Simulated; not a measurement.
**Ba: one candidate of a structure search**

Where does this trial cell of Ba go when cell and atoms are let free?

Computed with an electronic-structure code (DFT PBE, scalar-relativistic, plane waves, PAW, unless a step's input says otherwise).

1 further run of the same task is left out (it didn't finish).

**1. Starting point**

The structure is tetragonal, space group P4/mmm (No. 123). Conventional cell: a = 8.503 Å, b = 8.503 Å, c = 14.000 Å, α = 90.00°, β = 90.00°, γ = 90.00°. Around Ba (site symmetry m2m) lie 1 Ba at 2.83 Å.

Coordinates:

```xyz
4
Lattice="8.5033 0.0000 0.0000 0.0000 8.5033 0.0000 0.0000 0.0000 14.0000" Properties=species:S:1:pos:R:3 pbc="T T F"
Ba    2.8358    0.0000    7.0000
Ba    5.6675    0.0000    7.0000
Ba    0.0000    5.6675    7.0000
Ba    0.0000    2.8358    7.0000
```

Recipe of the guess: random sheet by layer group and Wyckoff sites. Its size is a rough estimate.

Only a and b are periodic; c spans vacuum, so the box's volume, pressure and space group aren't properties of the sheet.

**2. Probe: one point on a coarse mesh**

The input, input.yaml:

```yaml
crystal:
  lattice:
    - [8.503325, 0.0, 0.0]
    - [0.0, 8.503325, 0.0]
    - [0.0, 0.0, 14.0]
  atoms:
    - { symbol: Ba, position: [0.33349806, 0.0, 0.5] }
    - { symbol: Ba, position: [0.66650194, 0.0, 0.5] }
    - { symbol: Ba, position: [0.0, 0.66650194, 0.5] }
    - { symbol: Ba, position: [0.0, 0.33349806, 0.5] }
  periodic: [true, true, false]
basis:
  ecutwfc: 420
kpoints:
  mp_grid: { grid: [2, 2, 1] }
hamiltonian:
  xc: pbe
scf:
  occupations: { method: gaussian, width: 0.1 }
  lower_state_search: "off"
output:
  forces: true
  stress: true
  eigenvalues: true
```

Command:

```
> dft run input.yaml --threads 1 --pin off --max-ram 2560MiB --backend cpu --events-out ev --progress --plain --runs-dir out
```

Log, cut to the lines that bear on the results:

```text
Warning: crystal.periodic: the lattice vector that does not repeat stood 0.000° off the slab's normal, 14.000 Å along it as the deck builds it. The run solves the slab on a vector along the normal, 23.800 Å long, with every atom where it was (on the deck's vector they left 14.00 Å outside [...]
Warning: RAYON_NUM_THREADS=1 ignored (pool sized by the plan → 1); use --threads N
[...]
Pseudopotentials: kind: paw
Pseudopotential: Ba, paw, valence charge 10, recommended cutoff 420 eV (normal), Ba.paw
Functional definition: PBE
[...]
Crystal: 4 atoms, lattice volume = 1720.896 Å³
Basis set: ecut = 420 eV, 33591 PW (Γ), exchange–correlation on 120×120×320 points (8 copies of the dense FFT grid, shifted against one another)
Bands: 24, of which v1, the nominal top of the filled ones, is band 20 counted from 1 (19 counted from 0)
Symmetry: 16 space group operations
Space group: P4/mmm (ITA 123), of the structure as read, at distance tolerance 1.2e-4 Å
k-points: 3 of 4
[...]
SCF iter   1: F=—  HF=-23790.878220 eV  |F-HF|=—  |Δ(HF+E_count)|=         —  Δρ=3.13e-3  dr2=6.93e-1  ethr=1.77e-3  ⟨swp⟩=20.3  Hψ=895  notcnv=0
[...]
SCF iter  13: F=-23790.822507 eV  HF=-23790.822506 eV  |F-HF|=5.41e-7  |Δ(HF+E_count)|=   2.19e-6  Δρ=1.60e-6  dr2=2.77e-8  ethr=2.50e-10  ⟨swp⟩=19.7  Hψ=486  notcnv=0
[...]
SCF converged after 13 iterations
Free energy (F): -23790.822507 eV
[...]
E sigma→0 (E₀):  -23790.758475 eV
Entropy (-TS):   -0.128064 eV (-32.016 meV/atom)
Fermi energy:    -2.826128 eV
[...]
--- Forces (eV/Å), atoms counted from 1 ---
  atom   1  Ba    -2.84065500    -0.00000000     0.00000000
  atom   2  Ba     2.84065500    -0.00000000     0.00000000
  atom   3  Ba    -0.00000000     2.84065500     0.00000000
  atom   4  Ba    -0.00000000    -2.84065500     0.00000000
[...]
--- 2D stress c σ (N/m, compression-positive) ---
        1.823775       0.000000       0.000000
        0.000000       1.823775       0.000000
        0.000000       0.000000       0.000000
  P = ½ c Tr σ = 1.8238 N/m
--- Band table (eV) ---
  k-point 0: bands = ["-32.4240", "-32.3830", "-31.6830", "-31.6830", "-18.9739", "-18.7097", "-17.6299", "-17.5679", "-17.5019", "-17.5019", "-17.0884", "-17.0097", "-17.0097", "-16.7306", "-15.6973", "-15.6973", "-4.1455", "-3.3485", "-3.2079", "-2.8287", "-2.8287", "-2.4010", [...]
[...]
```

It took 35 s on 1 thread of Intel Xeon at 2.50GHz (Skylake/Cascade Lake), shared host; peak memory 1.1 GiB.

Read-out: largest force 2.84 eV/Å, gap on this mesh none (metal). A guess like this is first relaxed loosely on the coarse mesh.

**3. A loose first relaxation**

Changes to input.yaml since step 2:

```diff
@@ -24 +24,6 @@
   eigenvalues: true
+relax:
+  adjacent_minimum: "off"
+  f_tol: 0.04
+  max_steps: 70
+  cell: { stress_2d_tol: 0.16 }
```

Command:

```
> dft run input.yaml --threads 1 --pin off --max-ram 2560MiB --backend cpu --events-out ev --progress --plain --runs-dir out
```

Log, cut to the lines that bear on the results:

```text
Warning: crystal.periodic: the lattice vector that does not repeat stood 0.000° off the slab's normal, 14.000 Å along it as the deck builds it. The run solves the slab on a vector along the normal, 23.800 Å long, with every atom where it was (on the deck's vector they left 14.00 Å outside [...]
Warning: RAYON_NUM_THREADS=1 ignored (pool sized by the plan → 1); use --threads N
[...]
[... 3 set-up lines as earlier in the session ...]
[...]
Crystal: 4 atoms, lattice volume = 1720.896 Å³
Basis set: ecut = 420 eV, 33591 PW (Γ), exchange–correlation on 120×120×320 points (8 copies of the dense FFT grid, shifted against one another)
Bands: 24, of which v1, the nominal top of the filled ones, is band 20 counted from 1 (19 counted from 0)
[... 2 set-up lines as earlier in the session ...]
k-points: 3 of 4
[...]
  atom   2  Ba    -0.01472295     0.00000000    -0.00000000
  atom   3  Ba    -0.00000000    -0.01472295     0.00000000
  atom   4  Ba     0.00000000     0.01472295     0.00000000
[...]
--- 2D stress c σ (N/m, compression-positive) ---
        0.042453       0.000000       0.000000
        0.000000       0.042453       0.000000
        0.000000       0.000000       0.000000
  P = ½ c Tr σ = 0.0425 N/m
--- Band table (eV) ---
[... band rows left out ...]
[...]
--- Relaxed structure (6 steps of the walk, 5 accepted, 1 SCFs on fresh bases) ---
  F+E_penalty+E_count = -23792.94446164 eV   max|allowed force component| = 1.472e-2 eV/Å   (the final SCF, on the basis selected at the relaxed cell)
  cell:  # Å, volume = 2105.1669 Å³
    - [9.404913206779913, 2.0499142058270287e-33, 0.0]
    - [2.0499142058270287e-33, 9.404913206779913, 0.0]
    - [0.0, 0.0, 23.8]
  atoms:
    - { symbol: Ba, position: [0.27561974300611813, 8.160212509703232e-19, 0.2941176470588235] }
    - { symbol: Ba, position: [0.7243802569938816, 8.160212509703236e-19, 0.2941176470588235] }
    - { symbol: Ba, position: [-1.6320425019406478e-18, 0.7243802569938816, 0.2941176470588235] }
    - { symbol: Ba, position: [-1.6320425019406476e-18, 0.2756197430061182, 0.2941176470588235] }
```

Wall time 4.1 min (1 thread of Intel Xeon at 2.50GHz (Skylake/Cascade Lake), shared host); peak memory 1.3 GiB.

Relaxation path:

| step | energy from step 1 (eV/cell) | largest force component (eV/Å) | area (Å²) |
| --- | --- | --- | --- |
| 1 | 0.0000 | 2.8407 | 72.307 |
| 2 | -1.3188 | 0.9039 | 72.657 |
| 3 | -1.8760 | 0.3357 | 80.086 |
| 4 | -2.1051 | 0.1058 | 86.560 |
| 5 | -2.0984 | 0.1815 | 90.383 |
| 6 | -2.1198 | 0.0145 | 88.452 |
| 7 | -2.1220 | 0.0147 | 88.452 |

Step 1 is the start. The plane-wave basis is chosen anew at step 7, where the geometry repeats and the energy can jump. Not accepted: step 5. The program itself set the box along c to 23.8 Å, to cut off the images.

|  | before | after |
| --- | --- | --- |
| a (Å) | 8.503 | 9.405 |
| b (Å) | 8.503 | 9.405 |
| γ (°) | 90.0 | 90.0 |
| area (Å²/atom) | 18.08 | 22.11 |
| thickness between outermost nuclei (Å) | 0.00 | 0.00 |
| shortest distance (Å) | 2.832 | 3.666 |
| layer group | p4/mmm (No. 61) | p4/mmm (No. 61) |

**4. Full relaxation**

The end of the coarse run is the new start.

The input, input.yaml:

```yaml
crystal:
  lattice:
    - [9.4049132068, 0.0, 0.0]
    - [0.0, 9.4049132068, 0.0]
    - [0.0, 0.0, 23.8]
  atoms:
    - { symbol: Ba, position: [0.275619743, 0.0, 0.2941176471] }
    - { symbol: Ba, position: [0.724380257, 0.0, 0.2941176471] }
    - { symbol: Ba, position: [0.0, 0.724380257, 0.2941176471] }
    - { symbol: Ba, position: [0.0, 0.275619743, 0.2941176471] }
  periodic: [true, true, false]
basis:
  ecutwfc: 420
kpoints:
  mp_grid: { grid: [6, 6, 1] }
hamiltonian:
  xc: pbe
scf:
  occupations: { method: gaussian, width: 0.1 }
output:
  forces: true
  stress: true
  eigenvalues: true
  write_density: true
  write_potential: true
  elf: true
  volumetric_format: npy
relax:
  adjacent_minimum: "off"
  f_tol: 0.01
  max_steps: 80
  cell: { stress_2d_tol: 0.02 }
```

Command:

```
> dft run input.yaml --threads 1 --pin off --max-ram 2560MiB --backend cpu --events-out ev --progress --plain --runs-dir out
```

Log, cut to the lines that bear on the results:

```text
Warning: RAYON_NUM_THREADS=1 ignored (pool sized by the plan → 1); use --threads N
[...]
[... 3 set-up lines as earlier in the session ...]
[...]
Crystal: 4 atoms, lattice volume = 2105.167 Å³
Basis set: ecut = 420 eV, 41127 PW (Γ), exchange–correlation on 128×128×320 points (8 copies of the dense FFT grid, shifted against one another)
Bands: 24, of which v1, the nominal top of the filled ones, is band 20 counted from 1 (19 counted from 0)
[... 1 set-up line as earlier in the session ...]
Space group: P4/mmm (ITA 123), of the structure as read, at distance tolerance 1.3e-4 Å
k-points: 10 of 36
[...]
SCF iter   1: F=—  HF=-23792.849904 eV  |F-HF|=—  |Δ(HF+E_count)|=         —  Δρ=1.74e-3  dr2=3.09e-1  ethr=1.77e-3  ⟨swp⟩=20.5  Hψ=2689  notcnv=0
[...]
WARN: The output density's exchange-correlation potential varies sharply where the density is thin. Do not read a vacuum level from v_tot or v_xc, or from such a field of the output density. On a cell that repeats whose density bears no net charge and no dipole along the vacuum's axis use [...]
  atom   2  Ba    -0.00832769    -0.00000000     0.00000000
  atom   3  Ba     0.00000000    -0.00832769     0.00000000
  atom   4  Ba    -0.00000000     0.00832769    -0.00000000
[...]
--- 2D stress c σ (N/m, compression-positive) ---
        0.012863       0.000000       0.000000
        0.000000       0.012863       0.000000
        0.000000       0.000000       0.000000
  P = ½ c Tr σ = 0.0129 N/m
--- Band table (eV; the first three rows and the last of 10) ---
[... band rows left out ...]
[...]
--- Relaxed structure (6 steps of the walk, 5 accepted, 1 SCFs on fresh bases) ---
  F+E_penalty+E_count = -23793.17617874 eV   max|allowed force component| = 8.328e-3 eV/Å   (the final SCF, on the basis selected at the relaxed cell)
  cell:  # Å, volume = 2673.5946 Å³
    - [10.598863450436433, -2.8265917884540953e-33, 0.0]
    - [-2.8265917884540953e-33, 10.598863450436433, 0.0]
    - [0.0, 0.0, 23.8]
  atoms:
    - { symbol: Ba, position: [0.28106176030015934, 1.383364820466304e-19, 0.2941176471] }
    - { symbol: Ba, position: [0.7189382396998404, 1.3833648204663038e-19, 0.2941176471] }
    - { symbol: Ba, position: [2.7667296409326057e-19, 0.7189382396998404, 0.2941176471] }
    - { symbol: Ba, position: [2.7667296409326105e-19, 0.28106176030015934, 0.2941176471] }
```

Wall time 23 min (1 thread of Intel Xeon at 2.50GHz (Skylake/Cascade Lake), shared host); peak memory 1.9 GiB.

Relaxation path:

| step | energy from step 1 (eV/cell) | largest force component (eV/Å) | area (Å²) |
| --- | --- | --- | --- |
| 1 | 0.0000 | 0.1749 | 88.452 |
| 2 | -0.0257 | 0.1230 | 89.402 |
| 3 | -0.1866 | 0.0930 | 98.355 |
| 4 | -0.3047 | 0.0514 | 107.745 |
| 5 | -0.3040 | 0.0487 | 117.274 |
| 6 | -0.3208 | 0.0086 | 112.336 |
| 7 | -0.3247 | 0.0083 | 112.336 |

Step 1 is the start. The plane-wave basis is chosen anew at step 7, where the geometry repeats and the energy can jump. Not accepted: step 5.

|  | before | after |
| --- | --- | --- |
| a (Å) | 9.405 | 10.599 |
| b (Å) | 9.405 | 10.599 |
| γ (°) | 90.0 | 90.0 |
| area (Å²/atom) | 22.11 | 28.08 |
| thickness between outermost nuclei (Å) | 0.00 | 0.00 |
| shortest distance (Å) | 3.666 | 4.213 |
| layer group | p4/mmm (No. 61) | p4/mmm (No. 61) |

Density in a lattice plane of the grid's cell (edges 10.60 and 10.60 Å, at 0.294 of the third edge), which holds Ba.

Ten even steps from ' ' (0.00 e/Å³) to '@' (1.32 e/Å³):
```
        ..**@@@@@@--          --@@@@@@**..      
          ..====::              ::====..        
....                                          ..
%%**::                                      ::**
++@@**..                                  ..**@@
--%%##..                                  ..##%%
@@%%--                                      --%%
::..                                          ..
                                                
                                                
                                                
::..                                          ..
@@%%--                                      --%%
--%%##..                                  ..##%%
++@@**..                                  ..**@@
%%**::                                      ::**
....                                          ..
          ..====::              ::====..        
        ..**@@@@@@--          --@@@@@@**..      
        ::@@++::@@++..      ..++@@::++@@::      
```
Columns run along the first of these edges and rows up along the second, over one cell in 24 and 20 even steps from the bottom left corner. Atoms in the plane (fractional): Ba at (0.28, 0.00), Ba at (0.72, 0.00), Ba at (0.00, 0.72), Ba at (0.00, 0.28).

ELF in the same plane.

Ten even steps from ' ' (0.00) to '@' (0.87):
```
##**==..==@@%%**@@%%::--##--::%%@@**%%@@==..==**
------::..==%%@@##--..--**--..--##@@%%==..::----
==--..::--::::::..  ..::==::..  ..::::::--::..--
@@@@**::==##**++--::..::::::..::--++**##==::**@@
..**@@==--%%@@@@##--....  ....--##@@@@%%--==@@**
  ++@@++::++%%%%**--..      ..--**%%%%++::++@@++
@@@@%%--..--++++==::          ::==++++--..--%%@@
**++::  ....::::..              ..::::....  ::++
::::::::::....                      ....::::::::
######++==::                          ::==++####
::::::::::....                      ....::::::::
**++::  ....::::..              ..::::....  ::++
@@@@%%--..--++++==::          ::==++++--..--%%@@
  ++@@++::++%%%%**--..      ..--**%%%%++::++@@++
..**@@==--%%@@@@##--....  ....--##@@@@%%--==@@**
@@@@**::==##**++--::..::::::..::--++**##==::**@@
==--..::--::::::..  ..::==::..  ..::::::--::..--
------::..==%%@@##--..--**--..--##@@%%==..::----
##**==..==@@%%**@@%%::--##--::%%@@**%%@@==..==**
####==::##@@..  **@@==--##--==@@**  ..@@##::==##
```
Columns run along the first of these edges and rows up along the second, over one cell in 24 and 20 even steps from the bottom left corner. Atoms in the plane (fractional): Ba at (0.28, 0.00), Ba at (0.72, 0.00), Ba at (0.00, 0.72), Ba at (0.00, 0.28).

Both are smooth fields of the valence electrons: close to the nuclei they are not physical.

Maxima of ELF outside the ion cores: 0.88 outside the outer layer, 2.6 Å from Ba; 0.67 between the atoms, 2.8 Å from Ba.

**5. Relaxation repeated from the relaxed cell**

The input, input.yaml:

```yaml
crystal:
  lattice:
    - [10.5988634504, 0.0, 0.0]
    - [0.0, 10.5988634504, 0.0]
    - [0.0, 0.0, 23.8]
  atoms:
    - { symbol: Ba, position: [0.2810617603, 0.0, 0.2941176471] }
    - { symbol: Ba, position: [0.7189382397, 0.0, 0.2941176471] }
    - { symbol: Ba, position: [0.0, 0.7189382397, 0.2941176471] }
    - { symbol: Ba, position: [0.0, 0.2810617603, 0.2941176471] }
  periodic: [true, true, false]
basis:
  ecutwfc: 420
kpoints:
  mp_grid: { grid: [6, 6, 1] }
hamiltonian:
  xc: pbe
scf:
  occupations: { method: gaussian, width: 0.1 }
output:
  forces: true
  stress: true
  eigenvalues: true
  write_density: true
  write_potential: true
  elf: true
  volumetric_format: npy
relax:
  adjacent_minimum: "off"
  f_tol: 0.01
  max_steps: 80
  cell: { stress_2d_tol: 0.02 }
```

Command:

```
> dft run input.yaml --threads 1 --pin off --max-ram 2560MiB --backend cpu --events-out ev --progress --plain --runs-dir out
```

Log, cut to the lines that bear on the results:

```text
Warning: RAYON_NUM_THREADS=1 ignored (pool sized by the plan → 1); use --threads N
[...]
[... 3 set-up lines as earlier in the session ...]
[...]
Crystal: 4 atoms, lattice volume = 2673.595 Å³
Basis set: ecut = 420 eV, 52211 PW (Γ), exchange–correlation on 144×144×320 points (8 copies of the dense FFT grid, shifted against one another)
Bands: 24, of which v1, the nominal top of the filled ones, is band 20 counted from 1 (19 counted from 0)
[... 1 set-up line as earlier in the session ...]
Space group: P4/mmm (ITA 123), of the structure as read, at distance tolerance 1.4e-4 Å
k-points: 10 of 36
[...]
SCF iter   1: F=—  HF=-23793.185174 eV  |F-HF|=—  |Δ(HF+E_count)|=         —  Δρ=1.40e-3  dr2=2.28e-1  ethr=1.77e-3  ⟨swp⟩=22.1  Hψ=2755  notcnv=0
[...]
WARN: The output density's exchange-correlation potential varies sharply where the density is thin. Do not read a vacuum level from v_tot or v_xc, or from such a field of the output density. On a cell that repeats whose density bears no net charge and no dipole along the vacuum's axis use [...]
Fermi energy:    -2.380010 eV
[...]
--- Forces (eV/Å), atoms counted from 1 ---
  atom   1  Ba     0.00832741     0.00000000     0.00000000
  atom   2  Ba    -0.00832741     0.00000000     0.00000000
  atom   3  Ba     0.00000000    -0.00832741     0.00000000
  atom   4  Ba     0.00000000     0.00832741     0.00000000
[...]
--- 2D stress c σ (N/m, compression-positive) ---
        0.012863       0.000000       0.000000
        0.000000       0.012863       0.000000
        0.000000       0.000000       0.000000
  P = ½ c Tr σ = 0.0129 N/m
--- Band table (eV; the first three rows and the last of 10) ---
[... band rows left out ...]
[...]
--- Relaxed structure (1 steps of the walk, 1 accepted, 1 SCFs on fresh bases) ---
  F+E_penalty+E_count = -23793.17617874 eV   max|allowed force component| = 8.327e-3 eV/Å   (the final SCF, on the basis selected at the relaxed cell)
  cell:  # Å, volume = 2673.5946 Å³
    - [10.5988634504, 0.0, 0.0]
    - [0.0, 10.5988634504, 0.0]
    - [0.0, 0.0, 23.8]
  atoms:
    - { symbol: Ba, position: [0.2810617603, 0.0, 0.2941176471] }
    - { symbol: Ba, position: [0.7189382397, 0.0, 0.2941176471] }
    - { symbol: Ba, position: [0.0, 0.7189382397, 0.2941176471] }
    - { symbol: Ba, position: [0.0, 0.2810617603, 0.2941176471] }
```

Wall time 8.8 min (1 thread of Intel Xeon at 2.50GHz (Skylake/Cascade Lake), shared host); peak memory 1.8 GiB.

Relaxation path:

| step | energy from step 1 (eV/cell) | largest force component (eV/Å) | area (Å²) |
| --- | --- | --- | --- |
| 1 | 0.0000 | 0.0083 | 112.336 |
| 2 | 0.0000 | 0.0083 | 112.336 |

Step 1 is the start. The plane-wave basis is chosen anew at step 2, where the geometry repeats and the energy can jump.

|  | before | after |
| --- | --- | --- |
| a (Å) | 10.599 | 10.599 |
| b (Å) | 10.599 | 10.599 |
| γ (°) | 90.0 | 90.0 |
| area (Å²/atom) | 28.08 | 28.08 |
| thickness between outermost nuclei (Å) | 0.00 | 0.00 |
| shortest distance (Å) | 4.213 | 4.213 |
| layer group | p4/mmm (No. 61) | p4/mmm (No. 61) |

Density in a lattice plane of the grid's cell (edges 10.60 and 10.60 Å, at 0.294 of the third edge), which holds Ba.

Ten even steps from ' ' (0.00 e/Å³) to '@' (1.32 e/Å³):
```
        ..**@@@@@@--          --@@@@@@**..      
          ..====::              ::====..        
....                                          ..
%%**::                                      ::**
++@@**..                                  ..**@@
--%%##..                                  ..##%%
@@%%--                                      --%%
::..                                          ..
                                                
                                                
                                                
::..                                          ..
@@%%--                                      --%%
--%%##..                                  ..##%%
++@@**..                                  ..**@@
%%**::                                      ::**
....                                          ..
          ..====::              ::====..        
        ..**@@@@@@--          --@@@@@@**..      
        ::@@++::@@++..      ..++@@::++@@::      
```
Columns run along the first of these edges and rows up along the second, over one cell in 24 and 20 even steps from the bottom left corner. Atoms in the plane (fractional): Ba at (0.28, 0.00), Ba at (0.72, 0.00), Ba at (0.00, 0.72), Ba at (0.00, 0.28).

ELF in the same plane.

Ten even steps from '0' (0.00) to '9' (0.87):
```
764149869823732896894146
333214897313631379841233
431232221012421012223213
996247653212221235674269
169438997311011379983496
059525886310001368852595
998313554200000245531389
652011221000000012211025
222221100000000000112222
777542000000000000024577
222221100000000000112222
652011221000000012211025
998313554200000245531389
059525886310001368852595
169438997311011379983496
996247653212221235674269
431232221012421012223213
333214897313631379841233
764149869823732896894146
774279106943734960197247
```
Columns run along the first of these edges and rows up along the second, over one cell in 24 and 20 even steps from the bottom left corner. Atoms in the plane (fractional): Ba at (0.28, 0.00), Ba at (0.72, 0.00), Ba at (0.00, 0.72), Ba at (0.00, 0.28).

Both are smooth fields of the valence electrons: close to the nuclei they are not physical.

Outside the cores ELF peaks at 0.88 outside the outer layer, 2.6 Å from Ba; 0.67 between the atoms, 2.8 Å from Ba.

**6. What came out**

| quantity | value |
| --- | --- |
| symmetry at the end (tolerance 0.05 Å) | layer group p4/mmm (No. 61) |
| relaxed cell | a = 10.599 Å, b = 10.599 Å, γ = 90.0° |
| area | 28.08 Å²/atom |
| thickness between outermost nuclei | 0.00 Å |
| energy over the standard state | +1.25 eV/atom |
| gap on the mesh | none (metal) |

**Reading.** The layer group p4/mmm (No. 61) is kept, and the area per atom grows by 55.4 % from the first guess. It lies above the element's standard state, so it is metastable at best. No finished test with a distortion of lower symmetry is shown, so the end may be a saddle point.
